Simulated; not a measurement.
# EuMn (CsCl type): the equilibrium volume, part 3 of 4

At what volume is EuMn (CsCl type) free of pressure? The start comes from a prototype table, not from a measured structure.

DFT PBE+U (U_eff = 6 eV on Eu 4f), scalar-relativistic, plane waves, PAW. Earlier steps stand in the parts before.

## (5) Next volume: 26.466 Å³/atom

Input file input.yaml:

```yaml
crystal:
  lattice:
    - [3.7546596778, 0.0, 0.0]
    - [0.0, 3.7546596778, 0.0]
    - [0.0, 0.0, 3.7546596778]
  atoms:
    - { symbol: Eu, position: [0.0, 0.0, 0.0], spin: 7.75 }
    - { symbol: Mn, position: [0.5, 0.5, 0.5], spin: -4.24 }
basis:
  ecutwfc: 420
  ecutrho_ratio: 4
kpoints:
  mp_grid: { grid: [8, 8, 8] }
hamiltonian:
  xc: pbe
  hubbard:
    sites:
      - { species: Eu, l: f, u_eff: 6.0, starting_ns: start.occupation_matrices }
    ns_hold: { iters: 6 }
scf:
  occupations: { method: gaussian, width: 0.05 }
  lower_state_search: "off"
output:
  forces: true
  stress: true
  eigenvalues: true
  populations: true
  hubbard: { sites: [{ species: Eu, l: f }] }
magnetization:
  spin_polarized: true
```

The open shells start from the occupation matrices of the run at the neighbouring geometry (file start.occupation_matrices).

The run is started by

```sh
$ dft run input.yaml --threads 2 --pin off --max-ram 2662MiB --backend cpu --events-out ev --progress --plain --runs-dir out
```

Standard output:

```text
Warning: RAYON_NUM_THREADS=2 ignored (pool sized by the plan → 2); use --threads N
Eu: projections on atomic orbitals take those of the free atom [Kr 4d10] 4f7 5s2 5p6 5d0 6s2, of charge +0.00 (hamiltonian.pseudopotentials.projection_atoms); the dataset's partial waves leave at most 1.0e-3 of an orbital's norm unspanned inside its sphere
Mn: projections on atomic orbitals take those of the free atom [Ne] 3s2 3p6 3d5 4s2, of charge +0.00 (hamiltonian.pseudopotentials.projection_atoms); the dataset's partial waves leave at most 9.0e-7 of an orbital's norm unspanned inside its sphere
hamiltonian.hubbard.sites[].starting_ns: atoms 0 take their starting occupation matrices from start.occupation_matrices, whose run converged (SHA-256 )
Engine: dft, aarch64-unknown-linux-gnu
Pseudopotentials: kind: paw
Pseudopotential: Eu, paw, valence charge 17, recommended cutoff 420 eV (normal), Eu.paw
Pseudopotential: Mn, paw, valence charge 15, recommended cutoff 420 eV (normal), Mn.paw
Functional definition: PBE
  parameter kappa = 0.804
  parameter beta = 0.06672455060314922
  exchange = pbe_x(kappa = kappa, mu = beta*pi^2/3)
  correlation = pbe_c(beta = beta)
Crystal: 2 atoms, lattice volume = 52.931 Å³
Basis set: ecut = 420 eV, 1021 PW (Γ), exchange–correlation on 54×54×54 points (8 copies of the dense FFT grid, shifted against one another)
Bands: 27, of which v1, the nominal top of the filled ones, is band 16 counted from 1 (15 counted from 0)
Symmetry: 48 space group operations
Space group: Pm-3m (ITA 221), of the structure as read, at distance tolerance 3.8e-5 Å
Magnetic group: BNS 221.92 (UNI 1594), of the structure as read, at distance tolerance 3.8e-5 Å
k-points: 35 of 512
Non-local potential: Eu, projectors of the file, l = 0: 3, l = 1: 2, l = 2: 2, l = 3: 3
Non-local potential: Mn, projectors of the file, l = 0: 3, l = 1: 2, l = 2: 3, l = 3: 1
PAW form: soft (Blöchl's): semilocal exchange-correlation on the pseudo side does not see the compensation charge
PAW one-centre angular grid: Eu, 590 points (default); XC on 64 Gauss nodes
PAW one-centre angular grid: Mn, 590 points (default); XC on 64 Gauss nodes
Initial density: superposition of atomic densities (chi_scale 0.1, normalization cell)
Starting moments: Σ|m| = 11.99 μB on 2 of 2 sites
Initial wavefunctions: pseudopotential atomic-orbital guess
Functional: x = pbe(κ = 0.804, μ = 0.2195149727645171), c = pbe(β = 0.06672455060314922)
SCF iter   1: F=—  HF=-12661.988331 eV  |F-HF|=—  |Δ(HF+E_count)|=         —  Δρ=2.60e-1 (↑2.60e-1 ↓1.96e-1)  dr2=2.29e0  dr2_m=2.50e1  M=3.750 μB ∫|m|=11.698 μB  β_m=1.00  ethr=3.10e-3  ⟨swp⟩=4.8  Hψ=6995  notcnv=0
preconditioner: auto → Kerker (q_TF=auto, 2.509 Å⁻¹)  [metal: Δε(μ)=0.049 eV  Ē_g=11.131 eV  σ=0.050 eV  W_gap=0.46  n_scr=18 (ndim 8)  ℏωp=23.9 eV  f_vac=0.000  D(μ)=2.05/eV (n_scr^D=18)]
spin=Collinear: Kerker preconditioning applied to the charge; magnetization (m = ρ↑ − ρ↓) channel mixes plain (no charge-response kernel on spin).
SCF iter   2: F=—  HF=-12656.732215 eV  |F-HF|=—  |Δ(HF+E_count)|=    5.26e0  Δρ=4.60e-2 (↑4.60e-2 ↓1.89e-2)  dr2=5.05e-1  dr2_m=4.71e-1  M=3.644 μB ∫|m|=11.662 μB  β_m=1.00  ethr=3.10e-3  ⟨swp⟩=2.9  Hψ=4336  notcnv=0  defer=348
SCF iter   3: F=—  HF=-12659.015296 eV  |F-HF|=—  |Δ(HF+E_count)|=    2.28e0  Δρ=1.04e-2 (↑1.04e-2 ↓4.24e-3)  dr2=8.72e-2  dr2_m=8.81e-3  M=3.614 μB ∫|m|=11.596 μB  β_m=0.30  ethr=1.58e-3  ⟨swp⟩=2.8  Hψ=2995  notcnv=0  defer=357
SCF iter   4: F=—  HF=-12661.624940 eV  |F-HF|=—  |Δ(HF+E_count)|=    2.61e0  Δρ=5.49e-3 (↑5.29e-3 ↓5.49e-3)  dr2=2.43e-2  dr2_m=9.73e-3  M=3.583 μB ∫|m|=11.560 μB  β_m=0.30  ethr=2.72e-4  ⟨swp⟩=2.7  Hψ=3080  notcnv=0  defer=358
SCF iter   5: F=—  HF=-12662.934789 eV  |F-HF|=—  |Δ(HF+E_count)|=    1.31e0  Δρ=7.61e-3 (↑7.61e-3 ↓5.41e-3)  dr2=5.50e-3  dr2_m=1.83e-2  M=3.561 μB ∫|m|=11.516 μB  β_m=0.30  ethr=7.58e-5  ⟨swp⟩=2.6  Hψ=3178  notcnv=0  defer=355
SCF iter   6: F=—  HF=-12663.593886 eV  |F-HF|=—  |Δ(HF+E_count)|=   6.59e-1  Δρ=5.74e-3 (↑2.87e-3 ↓5.74e-3)  dr2=4.89e-3  dr2_m=8.48e-3  M=3.570 μB ∫|m|=11.525 μB  β_m=1.00  ethr=1.72e-5  ⟨swp⟩=2.6  Hψ=3237  notcnv=0  defer=355
SCF iter   7: F=—  HF=-12663.919060 eV  |F-HF|=—  |Δ(HF+E_count)|=   3.25e-1  Δρ=1.68e-3 (↑1.39e-3 ↓1.68e-3)  dr2=1.63e-4  dr2_m=1.07e-3  M=3.563 μB ∫|m|=11.511 μB  β_m=0.30  ethr=1.53e-5  ⟨swp⟩=2.4  Hψ=2967  notcnv=0  defer=355
Mixer restart at iter 7: flushing history
SCF iter   8: F=—  HF=-12664.046780 eV  |F-HF|=—  |Δ(HF+E_count)|=         —  Δρ=1.70e-3 (↑1.50e-3 ↓1.70e-3)  dr2=1.10e-4  dr2_m=1.22e-3  M=3.563 μB ∫|m|=11.506 μB  β_m=0.30  ethr=5.08e-7  ⟨swp⟩=3.1  Hψ=3333  notcnv=0  defer=355
Mixer restart at iter 8: flushing history
spin-set hold released at iteration 8 (site moments contracting): the magnetisation degrees of freedom join the quasi-Newton model from the next iteration; the mixer history was flushed
SCF iter   9: F=—  HF=-12664.103326 eV  |F-HF|=—  |Δ(HF+E_count)|=   5.65e-2  Δρ=1.62e-3 (↑1.31e-3 ↓1.62e-3)  dr2=7.72e-5  dr2_m=1.03e-3  M=3.564 μB ∫|m|=11.504 μB  β_m=0.65  ethr=3.44e-7  ⟨swp⟩=3.1  Hψ=2930  notcnv=0  defer=355
SCF iter  10: F=—  HF=-12664.160300 eV  |F-HF|=—  |Δ(HF+E_count)|=   5.70e-2  Δρ=1.18e-3 (↑1.18e-3 ↓4.77e-4)  dr2=3.60e-4  dr2_m=3.19e-4  M=3.569 μB ∫|m|=11.494 μB  β_m=0.77  ethr=2.41e-7  ⟨swp⟩=3.1  Hψ=4139  notcnv=0  defer=355
SCF iter  11: F=—  HF=-12664.160380 eV  |F-HF|=—  |Δ(HF+E_count)|=   7.96e-5  Δρ=5.38e-4 (↑4.65e-4 ↓5.38e-4)  dr2=4.08e-4  dr2_m=1.49e-5  M=3.570 μB ∫|m|=11.500 μB  β_m=0.66  ethr=2.41e-7  ⟨swp⟩=2.3  Hψ=2885  notcnv=0  defer=354
SCF iter  12: F=—  HF=-12664.160307 eV  |F-HF|=—  |Δ(HF+E_count)|=   7.24e-5  Δρ=1.68e-4 (↑1.68e-4 ↓8.74e-5)  dr2=2.74e-5  dr2_m=2.13e-6  M=3.572 μB ∫|m|=11.497 μB  β_m=0.61  ethr=2.41e-7  ⟨swp⟩=2.0  Hψ=2740  notcnv=0  defer=353
SCF iter  13: F=—  HF=-12664.160304 eV  |F-HF|=—  |Δ(HF+E_count)|=   3.36e-6  Δρ=8.95e-5 (↑8.95e-5 ↓7.92e-5)  dr2=5.06e-6  dr2_m=1.91e-6  M=3.571 μB ∫|m|=11.497 μB  β_m=0.54  ethr=8.56e-8  ⟨swp⟩=2.0  Hψ=2271  notcnv=0  defer=353
SCF iter  14: F=—  HF=-12664.160303 eV  |F-HF|=—  |Δ(HF+E_count)|=   8.13e-7  Δρ=4.27e-5 (↑4.27e-5 ↓4.11e-5)  dr2=1.31e-6  dr2_m=4.80e-7  M=3.571 μB ∫|m|=11.497 μB  β_m=0.77  ethr=1.58e-8  ⟨swp⟩=2.2  Hψ=2132  notcnv=0  defer=353
SCF iter  15: F=—  HF=-12664.160303 eV  |F-HF|=—  |Δ(HF+E_count)|=   1.65e-7  Δρ=1.47e-5 (↑1.47e-5 ↓9.98e-6)  dr2=1.26e-7  dr2_m=4.73e-8  M=3.571 μB ∫|m|=11.497 μB  β_m=0.88  ethr=4.11e-9  ⟨swp⟩=2.4  Hψ=2360  notcnv=0  defer=353
SCF iter  16: F=-12664.160303 eV  HF=-12664.160303 eV  |F-HF|=3.79e-9  |Δ(HF+E_count)|=   9.68e-9  Δρ=2.86e-6 (↑2.86e-6 ↓1.21e-6)  dr2=6.36e-9  dr2_m=1.13e-9  M=3.571 μB ∫|m|=11.497 μB  ethr=3.13e-10  ⟨swp⟩=11.5  Hψ=10128  notcnv=0
SCF 1 converged in 16 iterations: F = -12664.160303 eV  dr2 = 6.36e-9
SCF converged after 16 iterations
Magnetization: 3.5715 μB (17.7857 up, 14.2143 down)
Absolute magnetization: 11.4968 μB (∫|ρ↑−ρ↓|, with the PAW one-centre terms)
Spin contamination: 3.9459 ħ² per cell (⟨S²⟩ above its minimum at these occupations)
Per-site moments (μB) at R_I (Å): [(7.065211705543568, 1.3412976487102066), (-3.9498358569799694, 1.3412976487102066)]
Free energy (F): -12664.160303 eV
Harris-Foulkes:  -12664.160303 eV  (|F-HF|=3.79e-9)
Internal energy: -12664.157454 eV  (E = F + TS)
E sigma→0 (E₀):  -12664.158878 eV
Entropy (-TS):   -0.002849 eV (-1.425 meV/atom)
Fermi energy:    11.182874 eV
--- Per-component energies (eV) ---
  E_band       = -309.012475
  E_kinetic    = 652.203593
  E_local      = -4167.568597  (includes V_loc(G=0)·N_el)
  E_nonlocal   = 726.756617
  E_hartree    = 1688.249950
  E_xc         = -288.128022
  E_vxc        = -344.592355  (∫ρ·V_xc dr)
  E_hubbard    = 0.207699  (on-site DFT+U / exact-exchange correction)
  E_vhub       = -20.420447  (the Hubbard potential's part of the band-sum identity)
  E_paw        = -7695.088535  (= ΣΔE_a)
  E_vpaw       = -531.894127  (= ΣTr[D̂ρ^β])
  E_aug_tail   = -0.000010  (compensation charges beyond the density's cutoff)
  E_ewald      = -3580.790148
  E_smearing   = -0.002849  (= −TS)
  E_closure    = 0.000000  (closes the sum)
  Σ components = -12664.160303   (vs F -12664.160303, Δ=0.00e0)
--- Specified on-site occupations, and those of the state reported ---
  electrons in the specified blocks: 6.9368 specified, 6.9453 found
  site 0 (l=f) ↑: largest change of an orbital's occupation 0.0016; electrons 6.9280 specified, 6.9377 found; spectral distance 0.0037
  site 0 (l=f) ↓: largest change of an orbital's occupation 0.0002; electrons 0.0089 specified, 0.0075 found; spectral distance 0.0005
--- Forces (eV/Å), atoms counted from 1 ---
  atom   1  Eu     0.00000000     0.00000000     0.00000000
  atom   2  Mn     0.00000000     0.00000000    -0.00000000
  max |Σ_I F_I| component: 8.41e-30 eV/Å
--- Stress (GPa, compression-positive) ---
        0.105727      -0.000000       0.000000
       -0.000000       0.105727       0.000000
       -0.000000       0.000000       0.105727
  P = ⅓ Tr σ = 0.1057 GPa (1.057 kbar)
--- Band table (eV; the first three rows and the last of 70) ---
  k-point 0 ↑: bands = ["-65.9761", "-34.7986", "-34.7986", "-34.7986", "-29.2162", "-7.9477", "-7.9477", "-7.9477", "5.9444", "9.0802", "9.0802", "9.0802", "9.0868", "9.0868", "9.0868", "9.1692", "9.8983", "9.8983", "12.2508", "12.2508", "12.2508", "13.7304", "13.7304", "16.9514", "16.9514", "16.9514", "17.5116"]
  k-point 1 ↑: bands = ["-65.9763", "-34.7992", "-34.7985", "-34.7985", "-29.2133", "-8.0092", "-7.9427", "-7.9427", "6.1809", "9.0289", "9.0546", "9.0800", "9.0800", "9.1020", "9.1020", "9.1577", "10.0033", "10.0658", "12.2443", "12.2443", "12.2993", "13.5900", "13.7312", "15.8171", "15.8171", "16.9011", "16.9383"]
  k-point 2 ↑: bands = ["-65.9766", "-34.8006", "-34.7982", "-34.7982", "-29.2062", "-8.1541", "-7.9305", "-7.9305", "6.8387", "8.9317", "9.0050", "9.0722", "9.0722", "9.1308", "9.1471", "9.1471", "10.1438", "10.4824", "12.2404", "12.2404", "12.4198", "13.1890", "13.4473", "14.6871", "14.6871", "16.5289", "16.7751"]
  k-point 34 ↓: bands = ["-70.1057", "-38.8601", "-38.8601", "-38.8601", "-25.9667", "-5.8409", "-5.8409", "-5.8409", "8.4983", "8.4983", "8.4983", "9.1628", "9.1628", "10.7564", "10.7564", "10.7564", "12.9143", "18.4321", "18.4321", "18.4321", "19.8250", "19.8250", "19.8874", "19.8874", "19.8874", "19.9741", "19.9741"]
Occupation matrices written to <dir>
--- Löwdin populations: 2 sites ---
  site symbol       q [e]    m [muB]
     0     Eu     17.5800     7.7160
     1     Mn     14.3191    -4.1804
  spilling = 0.003152 (of n_electrons = 32.000000)
--- Occupation matrices: 1 shell (run DFT+U table (all-electron-ortho-atomic); ε = 2.45e-4) ---
  Eu0 f_4F: site group Oh (m-3m)
  Eu0 f_4F up     Tr n = 6.9377  λ = 0.989 0.989 0.989 0.992 0.993 0.993 0.993  [3× z(x2-y2) 0.33 (T2u 1.00) T2u(1.00) | xyz 1.00 (A2u 1.00) A2u(1.00) | 3× z3 0.33 (T1u 1.00) T1u(1.00)]
  Eu0 f_4F dn     Tr n = 0.0075  λ = 0.001 0.001 0.001 0.001 0.001 0.001 0.001  [6× z3 0.17 (T1u 0.50) T1u(0.50) | xyz 1.00 (A2u 1.00) A2u(1.00)]
  specified occupation → Eu0 f_4F up: matrix, ‖Δ‖_F = 0.0037, Tr Δ = -0.0098, displaced = 0.0049, d_λ = 0.0037; orbital distance = 0.0000
  specified occupation → Eu0 f_4F dn: matrix, ‖Δ‖_F = 0.0005, Tr Δ = +0.0013, displaced = 0.0007, d_λ = 0.0005; orbital distance = 0.0000
  Tr n, λ and their labels are of the run-group-symmetrised matrices; stabiliser: 48 of 96 elements of G0×{1,Θ} (closed), max defect 4.1e-15 at τ = 5.2e-5
```

Run time: 5.5 s. Hardware: 2 threads of Arm Neoverse V2, shared host; peak memory 0.42 GiB.

In short: volume 26.466 Å³/atom, pressure 0.11 GPa, no gap, spin moments in the atoms' spheres Eu 7.07; Mn -3.95 μB.

(Part 3 of 4 ends here.)
